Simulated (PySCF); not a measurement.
# B₂F₂H₅PSi: core binding energies at several levels of theory, part 2 of 4

PySCF 2.14.0. Atoms count from 0. Earlier steps stand in the parts before.

## Step 4: Core-electron binding energies: PBE0, X2C

Job settings and geometry (Å):

```
{"job": {"kind": "xps", "xc": "PBE0"}, "charge": 0, "multiplicity": 1}
B      2.014647    -0.512491    -0.776560
P      1.180003     0.309640     0.663706
Si    -0.773535     1.082981    -0.148619
B     -1.768796    -0.470068    -0.985539
F     -1.378626    -0.970484    -2.142957
F     -2.770549    -1.082986    -0.386496
H      2.622807    -1.541585    -0.618247
H      2.048674     0.074952    -1.829679
H      0.797697    -0.737041     1.545388
H     -0.391820     2.096304    -1.175182
H     -1.541961     1.724162     0.958407
```

With the program's defaults for keys left out, this is: delta-SCF UKS PBE0, pcX-2 on the ionised atom, pcseg-1 elsewhere, spin-free X2C.

Log:

```text
ground state, core basis on atom 0 (B), 148 functions
  cycle   1  E = -884.16947266  |g| = 5.28e-01
  cycle   2  E = -884.11779473  |g| = 7.82e-01
  cycle   3  E = -884.22390353  |g| = 2.69e-02
  cycle   4  E = -884.22400547  |g| = 1.77e-02
  cycle   5  E = -884.22410810  |g| = 3.36e-03
  cycle   6  E = -884.22411281  |g| = 1.30e-03
  cycle   7  E = -884.22411187  |g| = 2.44e-04
  E(ground) = -884.22390186 Eh
hole in B 1s of atom 0
  cycle   1  E = -876.60443660  |g| = 1.16e+00
  cycle   2  E = -875.33599287  |g| = 1.71e+00
  cycle   3  E = -876.90670757  |g| = 4.17e-01
  cycle   4  E = -876.99929384  |g| = 2.58e-01
  cycle   5  E = -877.04394244  |g| = 6.84e-02
  cycle   6  E = -877.04773063  |g| = 2.58e-02
  cycle   7  E = -877.04904403  |g| = 1.66e-02
  cycle   8  E = -877.04998273  |g| = 1.43e-02
  cycle   9  E = -877.05148395  |g| = 1.34e-02
  cycle  10  E = -877.05200945  |g| = 1.29e-02
  cycle  11  E = -877.05226208  |g| = 3.57e-03
  cycle  12  E = -877.05227347  |g| = 1.37e-03
  cycle  13  E = -877.05228524  |g| = 4.09e-04
  E(ion) = -877.05206555 Eh   <S^2> = 1.1492   hole on atom = 1.000   binding energy = 195.156 eV
ground state, core basis on atom 1 (P), 159 functions
  cycle   1  E = -884.32534226  |g| = 2.41e-01
  cycle   2  E = -884.32540181  |g| = 2.22e-02
  cycle   3  E = -884.32539921  |g| = 1.49e-02
  cycle   4  E = -884.32543608  |g| = 3.69e-03
  cycle   5  E = -884.32544194  |g| = 4.98e-04
  E(ground) = -884.32545858 Eh
hole in P 1s of atom 1
  cycle   1  E = -804.25921902  |g| = 4.76e+00
  cycle   2  E = -804.66653483  |g| = 1.99e+00
  cycle   3  E = -805.15214317  |g| = 6.76e-01
  cycle   4  E = -805.38397514  |g| = 2.26e-01
  cycle   5  E = -805.41574625  |g| = 3.80e-02
  cycle   6  E = -805.41649775  |g| = 1.48e-02
  cycle   7  E = -805.41662398  |g| = 2.81e-03
  cycle   8  E = -805.41662642  |g| = 1.11e-03
  cycle   9  E = -805.41662666  |g| = 3.92e-04
  E(ion) = -805.41661775 Eh   <S^2> = 0.7518   hole on atom = 1.000   binding energy = 2147.219 eV
hole in P 2p of atom 1
  cycle   1  E = -878.93151045  |g| = 1.37e+00
  cycle   2  E = -878.93561242  |g| = 1.07e+00
  cycle   3  E = -879.30797742  |g| = 1.61e-01
  cycle   4  E = -879.32384849  |g| = 6.07e-02
  cycle   5  E = -879.32599704  |g| = 1.57e-02
  cycle   6  E = -879.32613715  |g| = 2.00e-03
  cycle   7  E = -879.32613967  |g| = 1.19e-03
  cycle   8  E = -879.32614119  |g| = 3.89e-04
  E(ion) = -879.32610017 Eh   <S^2> = 0.7532   hole on atom = 1.002   binding energy = 136.039 eV
  2p3/2 = 135.789 eV   2p1/2 = 136.669 eV
ground state, core basis on atom 2 (Si), 159 functions
  cycle   1  E = -884.29493734  |g| = 2.07e-01
  cycle   2  E = -884.29497681  |g| = 2.09e-02
  cycle   3  E = -884.29497700  |g| = 1.56e-02
  cycle   4  E = -884.29502508  |g| = 3.71e-03
  cycle   5  E = -884.29502857  |g| = 4.94e-04
  E(ground) = -884.29518857 Eh
hole in Si 1s of atom 2
  cycle   1  E = -815.41662987  |g| = 4.39e+00
  cycle   2  E = -815.73615145  |g| = 1.94e+00
  cycle   3  E = -816.25400449  |g| = 6.38e-01
  cycle   4  E = -816.46747274  |g| = 2.64e-01
  cycle   5  E = -816.50547254  |g| = 7.66e-02
  cycle   6  E = -816.50746637  |g| = 1.81e-02
  cycle   7  E = -816.50761716  |g| = 4.51e-03
  cycle   8  E = -816.50762982  |g| = 1.03e-03
  cycle   9  E = -816.50763093  |g| = 4.02e-04
  E(ion) = -816.50776001 Eh   <S^2> = 0.7521   hole on atom = 1.000   binding energy = 1844.590 eV
hole in Si 2p of atom 2
  cycle   1  E = -880.02569857  |g| = 1.22e+00
  cycle   2  E = -879.98513635  |g| = 9.97e-01
  cycle   3  E = -880.33179616  |g| = 2.26e-01
  cycle   4  E = -880.36236920  |g| = 8.29e-02
  cycle   5  E = -880.36497105  |g| = 3.27e-02
  cycle   6  E = -880.36544118  |g| = 4.36e-03
  cycle   7  E = -880.36545348  |g| = 1.14e-03
  cycle   8  E = -880.36545511  |g| = 6.01e-04
  cycle   9  E = -880.36545569  |g| = 2.80e-04
  E(ion) = -880.36564088 Eh   <S^2> = 0.7540   hole on atom = 1.002   binding energy = 106.928 eV
  2p3/2 = 106.690 eV   2p1/2 = 107.307 eV
ground state, core basis on atom 3 (B), 148 functions
  cycle   1  E = -884.23475089  |g| = 4.99e-02
  cycle   2  E = -884.23472007  |g| = 2.90e-02
  cycle   3  E = -884.23481483  |g| = 1.89e-02
  cycle   4  E = -884.23487506  |g| = 1.87e-03
  cycle   5  E = -884.23487643  |g| = 1.77e-04
  E(ground) = -884.23471127 Eh
hole in B 1s of atom 3
  cycle   1  E = -876.52078882  |g| = 1.17e+00
  cycle   2  E = -874.97005200  |g| = 1.77e+00
  cycle   3  E = -876.72364748  |g| = 4.95e-01
  cycle   4  E = -876.87978758  |g| = 2.31e-01
  cycle   5  E = -876.91583204  |g| = 1.06e-01
  cycle   6  E = -876.92376673  |g| = 3.80e-02
  cycle   7  E = -876.92439216  |g| = 1.22e-02
  cycle   8  E = -876.92467978  |g| = 8.73e-03
  cycle   9  E = -876.92487057  |g| = 7.30e-03
  cycle  10  E = -876.92504092  |g| = 5.74e-03
  cycle  11  E = -876.92506734  |g| = 1.86e-03
  cycle  12  E = -876.92507054  |g| = 9.19e-04
  cycle  13  E = -876.92507132  |g| = 4.42e-04
  E(ion) = -876.92486358 Eh   <S^2> = 0.9647   hole on atom = 1.000   binding energy = 198.911 eV
ground state, core basis on atom 4 (F), 148 functions
  cycle   1  E = -884.28250371  |g| = 1.12e-01
  cycle   2  E = -884.28229209  |g| = 5.29e-02
  cycle   3  E = -884.28232442  |g| = 5.12e-02
  cycle   4  E = -884.28270206  |g| = 2.33e-03
  cycle   5  E = -884.28270241  |g| = 4.22e-04
  E(ground) = -884.28246847 Eh
hole in F 1s of atom 4
  cycle   1  E = -857.92577445  |g| = 2.60e+00
  cycle   2  E = -857.95602055  |g| = 2.01e+00
  cycle   3  E = -858.76336900  |g| = 3.54e-01
  cycle   4  E = -858.77049446  |g| = 3.01e-01
  cycle   5  E = -858.82590535  |g| = 2.11e-02
  cycle   6  E = -858.82618605  |g| = 7.55e-03
  cycle   7  E = -858.82622615  |g| = 2.77e-03
  cycle   8  E = -858.82623018  |g| = 8.41e-04
  cycle   9  E = -858.82622984  |g| = 2.85e-04
  E(ion) = -858.82608717 Eh   <S^2> = 0.7550   hole on atom = 1.000   binding energy = 692.703 eV
```

It took 50 s on 1 thread of Arm Neoverse V2, shared host; peak memory 0.61 GiB.

Binding energies by hole, beside the orbital energy of the ground state; the difference holds orbital relaxation and, for a density functional, its self-interaction error:

```csv
hole,stands for,environment,ΔSCF (eV; 2p as the shell's mean),−ε (eV),⟨S²⟩
B1s on B0,B0,"boron bonded to P, 2 H",195.16 (doubtful),185.2,1.149
P1s on P1,P1,"phosphorus bonded to B, Si, H",2147.22,2106.5,0.752
P2p on P1,P1,"phosphorus bonded to B, Si, H",136.08,129.1,0.753
Si1s on Si2,Si2,"silicon bonded to B, P, 2 H",1844.59,1807.2,0.752
Si2p on Si2,Si2,"silicon bonded to B, P, 2 H",106.90,100.1,0.754
B1s on B3,B3,"boron bonded to 2 F, Si",198.91 (doubtful),187.8,0.965
F1s on F4,"F4, F5",fluorine bonded to B,692.70,675.4,0.755
```

Each hole run stands for the others of its class of like atoms.

Doubtful: the ion did not converge, its hole moved, or its ⟨S²⟩ is well above 0.75.

With the spin-orbit splitting: P1 2p3/2 135.79, 2p1/2 136.67 eV; Si2 2p3/2 106.69, 2p1/2 107.31 eV. The table gives each 2p level as the mean over the whole 2p shell (two parts 2p3/2, one part 2p1/2), which differs a little from the single hole in the log.

## Step 5: X-ray photoelectron lines: PBE, X2C

Same as in step 4 but for these lines:

```diff
@@ -1,2 +1,2 @@
-{"job": {"kind": "xps", "xc": "PBE0"}, "charge": 0, "multiplicity": 1}
+{"job": {"kind": "xps", "xc": "PBE"}, "charge": 0, "multiplicity": 1}
 B      2.014647    -0.512491    -0.776560
```

Method: delta-SCF UKS PBE, pcX-2 on the ionised atom, pcseg-1 elsewhere, spin-free X2C.

Log:

```text
ground state, core basis on atom 0 (B), 148 functions
  cycle   1  E = -884.09888343  |g| = 5.46e-01
  cycle   2  E = -883.93274748  |g| = 1.09e+00
  cycle   3  E = -884.16068198  |g| = 5.82e-02
  cycle   4  E = -884.16140570  |g| = 3.72e-02
  cycle   5  E = -884.16176703  |g| = 1.05e-02
  cycle   6  E = -884.16178978  |g| = 3.87e-03
  cycle   7  E = -884.16179673  |g| = 8.03e-04
  cycle   8  E = -884.16179473  |g| = 2.16e-04
  E(ground) = -884.16154273 Eh
hole in B 1s of atom 0
  cycle   1  E = -876.55574210  |g| = 1.17e+00
  cycle   2  E = -874.42302367  |g| = 2.08e+00
  cycle   3  E = -876.82464596  |g| = 4.75e-01
  cycle   4  E = -876.84300111  |g| = 4.60e-01
  cycle   5  E = -876.99493834  |g| = 1.24e-01
  cycle   6  E = -876.99848711  |g| = 1.07e-01
  cycle   7  E = -877.00634627  |g| = 2.55e-02
  cycle   8  E = -877.00656024  |g| = 2.24e-02
  cycle   9  E = -877.00702409  |g| = 1.01e-02
  cycle  10  E = -877.00724489  |g| = 4.55e-03
  cycle  11  E = -877.00727931  |g| = 2.21e-03
  cycle  12  E = -877.00728188  |g| = 1.33e-03
  cycle  13  E = -877.00728184  |g| = 2.45e-04
  E(ion) = -877.00701876 Eh   <S^2> = 1.0149   hole on atom = 1.000   binding energy = 194.685 eV
ground state, core basis on atom 1 (P), 159 functions
  cycle   1  E = -884.26324231  |g| = 3.08e-01
  cycle   2  E = -884.26329458  |g| = 3.66e-02
  cycle   3  E = -884.26321988  |g| = 3.03e-02
  cycle   4  E = -884.26338777  |g| = 9.29e-03
  cycle   5  E = -884.26341854  |g| = 2.30e-03
  cycle   6  E = -884.26341927  |g| = 3.93e-04
  E(ground) = -884.26345760 Eh
hole in P 1s of atom 1
  cycle   1  E = -804.23243145  |g| = 4.79e+00
  cycle   2  E = -803.86461880  |g| = 2.53e+00
  cycle   3  E = -803.71464013  |g| = 1.46e+00
  cycle   4  E = -805.20895462  |g| = 5.21e-01
  cycle   5  E = -805.36892317  |g| = 2.15e-01
  cycle   6  E = -805.39331197  |g| = 9.41e-02
  cycle   7  E = -805.39783545  |g| = 4.37e-02
  cycle   8  E = -805.39851808  |g| = 6.77e-03
  cycle   9  E = -805.39853630  |g| = 2.65e-03
  cycle  10  E = -805.39853873  |g| = 9.21e-04
  cycle  11  E = -805.39854057  |g| = 2.81e-04
  E(ion) = -805.39855571 Eh   <S^2> = 0.7514   hole on atom = 1.000   binding energy = 2146.023 eV
hole in P 2p of atom 1
  cycle   1  E = -878.87863016  |g| = 1.38e+00
  cycle   2  E = -878.42628078  |g| = 1.46e+00
  cycle   3  E = -879.18533979  |g| = 3.49e-01
  cycle   4  E = -879.26134813  |g| = 1.52e-01
  cycle   5  E = -879.27339080  |g| = 6.74e-02
  cycle   6  E = -879.27599196  |g| = 1.00e-02
  cycle   7  E = -879.27602092  |g| = 5.74e-03
  cycle   8  E = -879.27603345  |g| = 1.47e-03
  cycle   9  E = -879.27603420  |g| = 5.65e-04
  cycle  10  E = -879.27603376  |g| = 1.52e-04
  E(ion) = -879.27600622 Eh   <S^2> = 0.7520   hole on atom = 1.002   binding energy = 135.715 eV
  2p3/2 = 135.474 eV   2p1/2 = 136.364 eV
ground state, core basis on atom 2 (Si), 159 functions
  cycle   1  E = -884.23266424  |g| = 2.66e-01
  cycle   2  E = -884.23254796  |g| = 4.07e-02
  cycle   3  E = -884.23194084  |g| = 5.19e-02
  cycle   4  E = -884.23275896  |g| = 1.55e-02
  cycle   5  E = -884.23284424  |g| = 2.44e-03
  cycle   6  E = -884.23284584  |g| = 6.21e-04
  cycle   7  E = -884.23284720  |g| = 2.07e-04
  E(ground) = -884.23309088 Eh
hole in Si 1s of atom 2
  cycle   1  E = -815.38860631  |g| = 4.42e+00
  cycle   2  E = -814.85839470  |g| = 2.51e+00
  cycle   3  E = -815.42693398  |g| = 1.19e+00
  cycle   4  E = -816.29738008  |g| = 5.61e-01
  cycle   5  E = -816.46044370  |g| = 2.55e-01
  cycle   6  E = -816.48512422  |g| = 8.34e-02
  cycle   7  E = -816.48789610  |g| = 3.35e-02
  cycle   8  E = -816.48851445  |g| = 9.74e-03
  cycle   9  E = -816.48855157  |g| = 2.29e-03
  cycle  10  E = -816.48855481  |g| = 7.76e-04
  cycle  11  E = -816.48855477  |g| = 1.84e-04
  E(ion) = -816.48875545 Eh   <S^2> = 0.7515   hole on atom = 1.000   binding energy = 1843.417 eV
hole in Si 2p of atom 2
  cycle   1  E = -879.97346306  |g| = 1.23e+00
  cycle   2  E = -879.41684080  |g| = 1.43e+00
  cycle   3  E = -880.18376202  |g| = 4.29e-01
  cycle   4  E = -880.30078116  |g| = 1.79e-01
  cycle   5  E = -880.31218892  |g| = 9.05e-02
  cycle   6  E = -880.31617301  |g| = 1.84e-02
  cycle   7  E = -880.31635473  |g| = 5.07e-03
  cycle   8  E = -880.31636705  |g| = 2.66e-03
  cycle   9  E = -880.31636890  |g| = 9.18e-04
  cycle  10  E = -880.31636996  |g| = 1.23e-04
  E(ion) = -880.31664615 Eh   <S^2> = 0.7524   hole on atom = 1.002   binding energy = 106.572 eV
  2p3/2 = 106.323 eV   2p1/2 = 106.947 eV
ground state, core basis on atom 3 (B), 148 functions
  cycle   1  E = -884.17130857  |g| = 6.23e-02
  cycle   2  E = -884.17097007  |g| = 5.14e-02
  cycle   3  E = -884.17128778  |g| = 3.44e-02
  cycle   4  E = -884.17149566  |g| = 4.44e-03
  cycle   5  E = -884.17150054  |g| = 6.53e-04
  cycle   6  E = -884.17150250  |g| = 1.82e-04
  E(ground) = -884.17132709 Eh
hole in B 1s of atom 3
  cycle   1  E = -876.47474638  |g| = 1.18e+00
  cycle   2  E = -873.59375863  |g| = 2.40e+00
  cycle   3  E = -876.70775659  |g| = 4.49e-01
  cycle   4  E = -875.92687220  |g| = 9.23e-01
  cycle   5  E = -876.85777769  |g| = 1.78e-01
  cycle   6  E = -876.88244560  |g| = 1.09e-01
  cycle   7  E = -876.87161547  |g| = 1.44e-01
  cycle   8  E = -876.88572704  |g| = 6.35e-02
  cycle   9  E = -876.88900410  |g| = 2.72e-02
  cycle  10  E = -876.88946599  |g| = 8.16e-03
  cycle  11  E = -876.88951836  |g| = 2.70e-03
  cycle  12  E = -876.88951935  |g| = 2.57e-03
  cycle  13  E = -876.88952495  |g| = 5.38e-04
  cycle  14  E = -876.88952660  |g| = 2.50e-04
  E(ion) = -876.88928927 Eh   <S^2> = 0.9213   hole on atom = 1.000   binding energy = 198.154 eV
ground state, core basis on atom 4 (F), 148 functions
  cycle   1  E = -884.21887089  |g| = 1.41e-01
  cycle   2  E = -884.21777434  |g| = 9.62e-02
  cycle   3  E = -884.21754846  |g| = 1.04e-01
  cycle   4  E = -884.21918655  |g| = 7.61e-03
  cycle   5  E = -884.21920170  |g| = 1.64e-03
  cycle   6  E = -884.21920124  |g| = 5.04e-04
  cycle   7  E = -884.21920155  |g| = 1.38e-04
  E(ground) = -884.21889937 Eh
hole in F 1s of atom 4
  cycle   1  E = -857.86799576  |g| = 2.61e+00
  cycle   2  E = -856.71714576  |g| = 2.53e+00
  cycle   3  E = -858.28278145  |g| = 7.95e-01
  cycle   4  E = -858.26465803  |g| = 7.60e-01
  cycle   5  E = -858.74509880  |g| = 1.87e-01
  cycle   6  E = -858.75630011  |g| = 2.18e-01
  cycle   7  E = -858.77469001  |g| = 2.42e-02
  cycle   8  E = -858.77522004  |g| = 1.08e-02
  cycle   9  E = -858.77530861  |g| = 3.09e-03
  cycle  10  E = -858.77531589  |g| = 8.41e-04
  cycle  11  E = -858.77531584  |g| = 2.02e-04
  E(ion) = -858.77513848 Eh   <S^2> = 0.7541   hole on atom = 1.000   binding energy = 692.360 eV
```

It took 27 s on 1 thread of Arm Neoverse V2, shared host; peak memory 0.56 GiB.

The holes in one table. −ε is the ground-state orbital energy:

```csv
hole,stands for,environment,ΔSCF (eV; 2p as the shell's mean),−ε (eV),⟨S²⟩
B1s on B0,B0,"boron bonded to P, 2 H",194.68 (doubtful),177.6,1.015
P1s on P1,P1,"phosphorus bonded to B, Si, H",2146.02,2081.6,0.751
P2p on P1,P1,"phosphorus bonded to B, Si, H",135.77,123.0,0.752
Si1s on Si2,Si2,"silicon bonded to B, P, 2 H",1843.42,1784.0,0.752
Si2p on Si2,Si2,"silicon bonded to B, P, 2 H",106.53,94.6,0.752
B1s on B3,B3,"boron bonded to 2 F, Si",198.15 (doubtful),180.1,0.921
F1s on F4,"F4, F5",fluorine bonded to B,692.36,661.4,0.754
```

Each hole run stands for the others of its class of like atoms.

Doubtful: the ion did not converge, its hole moved, or its ⟨S²⟩ is well above 0.75.

With the spin-orbit splitting: P1 2p3/2 135.47, 2p1/2 136.36 eV; Si2 2p3/2 106.32, 2p1/2 106.95 eV. The table gives each 2p level as the mean over the whole 2p shell (two parts 2p3/2, one part 2p1/2), which differs a little from the single hole in the log.

## Step 6: X-ray photoelectron lines: HF, X2C

Same as in step 5 but for these lines:

```diff
@@ -1,2 +1,2 @@
-{"job": {"kind": "xps", "xc": "PBE"}, "charge": 0, "multiplicity": 1}
+{"job": {"kind": "xps", "xc": "HF"}, "charge": 0, "multiplicity": 1}
 B      2.014647    -0.512491    -0.776560
```

With the program's defaults for keys left out, this is: delta-SCF UKS HF, pcX-2 on the ionised atom, pcseg-1 elsewhere, spin-free X2C.

Log:

```text
ground state, core basis on atom 0 (B), 148 functions
  cycle   1  E = -882.18281258  |g| = 6.24e-01
  cycle   2  E = -882.27618407  |g| = 3.30e-01
  cycle   3  E = -882.29646192  |g| = 6.69e-02
  cycle   4  E = -882.29836420  |g| = 1.43e-02
  cycle   5  E = -882.29849964  |g| = 3.81e-03
  cycle   6  E = -882.29851586  |g| = 1.35e-03
  cycle   7  E = -882.29851811  |g| = 3.97e-04
  E(ground) = -882.29851811 Eh
hole in B 1s of atom 0
  cycle   1  E = -874.67013844  |g| = 1.14e+00
  cycle   2  E = -874.80421187  |g| = 7.39e-01
  cycle   3  E = -875.07048271  |g| = 1.92e-01
  cycle   4  E = -875.09349687  |g| = 3.15e-02
  cycle   5  E = -875.09555851  |g| = 2.25e-02
  cycle   6  E = -875.09758806  |g| = 2.19e-02
  cycle   7  E = -875.09845983  |g| = 2.26e-02
  cycle   8  E = -875.09565553  |g| = 1.91e-02
  cycle   9  E = -875.09188901  |g| = 1.58e-02
  cycle  10  E = -875.09170883  |g| = 8.36e-03
  cycle  11  E = -875.09178627  |g| = 3.10e-03
  cycle  12  E = -875.09180349  |g| = 1.30e-03
  cycle  13  E = -875.09180190  |g| = 8.06e-04
  cycle  14  E = -875.09180261  |g| = 2.87e-04
  E(ion) = -875.09180261 Eh   <S^2> = 0.8186   hole on atom = 1.000   binding energy = 196.105 eV
ground state, core basis on atom 1 (P), 159 functions
  cycle   1  E = -882.40158711  |g| = 8.31e-02
  cycle   2  E = -882.40174945  |g| = 6.55e-03
  cycle   3  E = -882.40175856  |g| = 1.73e-03
  cycle   4  E = -882.40175997  |g| = 6.73e-04
  cycle   5  E = -882.40176039  |g| = 2.26e-04
  E(ground) = -882.40176039 Eh
hole in P 1s of atom 1
  cycle   1  E = -802.24727441  |g| = 4.68e+00
  cycle   2  E = -803.23930234  |g| = 1.09e+00
  cycle   3  E = -803.37349543  |g| = 1.12e-01
  cycle   4  E = -803.37738664  |g| = 1.96e-02
  cycle   5  E = -803.37758227  |g| = 4.30e-03
  cycle   6  E = -803.37761240  |g| = 2.06e-03
  cycle   7  E = -803.37762181  |g| = 1.09e-03
  cycle   8  E = -803.37762510  |g| = 5.01e-04
  cycle   9  E = -803.37762578  |g| = 2.41e-04
  E(ion) = -803.37762578 Eh   <S^2> = 0.7545   hole on atom = 1.000   binding energy = 2150.356 eV
hole in P 2p of atom 1
  cycle   1  E = -877.02754055  |g| = 1.35e+00
  cycle   2  E = -877.36003273  |g| = 4.88e-01
  cycle   3  E = -877.41200675  |g| = 2.78e-02
  cycle   4  E = -877.41266055  |g| = 1.09e-02
  cycle   5  E = -877.41281221  |g| = 5.61e-03
  cycle   6  E = -877.41290531  |g| = 4.51e-03
  cycle   7  E = -877.41289619  |g| = 2.62e-03
  cycle   8  E = -877.41289891  |g| = 8.94e-04
  cycle   9  E = -877.41290066  |g| = 3.61e-04
  E(ion) = -877.41290066 Eh   <S^2> = 0.7632   hole on atom = 1.002   binding energy = 135.754 eV
  2p3/2 = 135.465 eV   2p1/2 = 136.316 eV
ground state, core basis on atom 2 (Si), 159 functions
  cycle   1  E = -882.37225270  |g| = 7.17e-02
  cycle   2  E = -882.37240978  |g| = 5.85e-03
  cycle   3  E = -882.37241892  |g| = 1.46e-03
  cycle   4  E = -882.37242021  |g| = 6.60e-04
  cycle   5  E = -882.37242051  |g| = 2.29e-04
  E(ground) = -882.37242051 Eh
hole in Si 1s of atom 2
  cycle   1  E = -813.40898473  |g| = 4.32e+00
  cycle   2  E = -814.35284804  |g| = 1.03e+00
  cycle   3  E = -814.46886235  |g| = 1.01e-01
  cycle   4  E = -814.47256163  |g| = 2.81e-02
  cycle   5  E = -814.47295754  |g| = 8.09e-03
  cycle   6  E = -814.47302359  |g| = 3.62e-03
  cycle   7  E = -814.47305057  |g| = 1.85e-03
  cycle   8  E = -814.47306198  |g| = 8.57e-04
  cycle   9  E = -814.47306493  |g| = 3.70e-04
  E(ion) = -814.47306493 Eh   <S^2> = 0.7555   hole on atom = 1.000   binding energy = 1847.636 eV
hole in Si 2p of atom 2
  cycle   1  E = -878.11949087  |g| = 1.21e+00
  cycle   2  E = -878.40945540  |g| = 4.21e-01
  cycle   3  E = -878.44923708  |g| = 3.93e-02
  cycle   4  E = -878.45021867  |g| = 1.88e-02
  cycle   5  E = -878.45049191  |g| = 7.90e-03
  cycle   6  E = -878.45060882  |g| = 4.46e-03
  cycle   7  E = -878.45067192  |g| = 2.20e-03
  cycle   8  E = -878.45069323  |g| = 9.37e-04
  cycle   9  E = -878.45069727  |g| = 4.06e-04
  E(ion) = -878.45069727 Eh   <S^2> = 0.7673   hole on atom = 1.002   binding energy = 106.716 eV
  2p3/2 = 106.507 eV   2p1/2 = 107.101 eV
ground state, core basis on atom 3 (B), 148 functions
  cycle   1  E = -882.31191567  |g| = 3.74e-02
  cycle   2  E = -882.31212618  |g| = 8.81e-03
  cycle   3  E = -882.31213692  |g| = 4.53e-03
  cycle   4  E = -882.31214032  |g| = 4.52e-04
  E(ground) = -882.31214032 Eh
hole in B 1s of atom 3
  cycle   1  E = -874.58307983  |g| = 1.15e+00
  cycle   2  E = -874.67715569  |g| = 7.32e-01
  cycle   3  E = -874.92617673  |g| = 2.32e-01
  cycle   4  E = -874.95745295  |g| = 4.04e-02
  cycle   5  E = -874.96021025  |g| = 1.99e-02
  cycle   6  E = -874.96119609  |g| = 8.96e-03
  cycle   7  E = -874.96143411  |g| = 4.57e-03
  cycle   8  E = -874.96150089  |g| = 2.56e-03
  cycle   9  E = -874.96152248  |g| = 1.05e-03
  cycle  10  E = -874.96152773  |g| = 5.18e-04
  cycle  11  E = -874.96152916  |g| = 2.92e-04
  E(ion) = -874.96152916 Eh   <S^2> = 0.7976   hole on atom = 1.000   binding energy = 200.020 eV
ground state, core basis on atom 4 (F), 148 functions
  cycle   1  E = -882.36169146  |g| = 3.88e-02
  cycle   2  E = -882.36178510  |g| = 9.16e-03
  cycle   3  E = -882.36179558  |g| = 4.71e-03
  cycle   4  E = -882.36179889  |g| = 5.68e-04
  cycle   5  E = -882.36179906  |g| = 1.77e-04
  E(ground) = -882.36179906 Eh
hole in F 1s of atom 4
  cycle   1  E = -856.01319763  |g| = 2.56e+00
  cycle   2  E = -856.68519470  |g| = 1.14e+00
  cycle   3  E = -856.89416604  |g| = 8.38e-02
  cycle   4  E = -856.89594836  |g| = 2.36e-02
  cycle   5  E = -856.89618403  |g| = 1.18e-02
  cycle   6  E = -856.89626803  |g| = 3.09e-03
  cycle   7  E = -856.89627584  |g| = 6.72e-04
  cycle   8  E = -856.89627641  |g| = 2.63e-04
  E(ion) = -856.89627641 Eh   <S^2> = 0.7606   hole on atom = 1.000   binding energy = 692.952 eV
```

Wall time 35 s (1 thread of Arm Neoverse V2, shared host); peak memory 0.57 GiB.

The holes in one table. −ε is the ground-state orbital energy:

```csv
hole,stands for,environment,ΔSCF (eV; 2p as the shell's mean),−ε (eV),⟨S²⟩
B1s on B0,B0,"boron bonded to P, 2 H",196.10,207.6,0.819
P1s on P1,P1,"phosphorus bonded to B, Si, H",2150.36,2181.1,0.755
P2p on P1,P1,"phosphorus bonded to B, Si, H",135.75,146.2,0.763
Si1s on Si2,Si2,"silicon bonded to B, P, 2 H",1847.64,1876.6,0.755
Si2p on Si2,Si2,"silicon bonded to B, P, 2 H",106.71,115.7,0.767
B1s on B3,B3,"boron bonded to 2 F, Si",200.02,210.3,0.798
F1s on F4,"F4, F5",fluorine bonded to B,692.95,717.0,0.761
```

Each hole run stands for the others of its class of like atoms.

With the spin-orbit splitting: P1 2p3/2 135.47, 2p1/2 136.32 eV; Si2 2p3/2 106.51, 2p1/2 107.10 eV. The table gives each 2p level as the mean over the whole 2p shell (two parts 2p3/2, one part 2p1/2), which differs a little from the single hole in the log.

(Continued in part 3 of 4.)
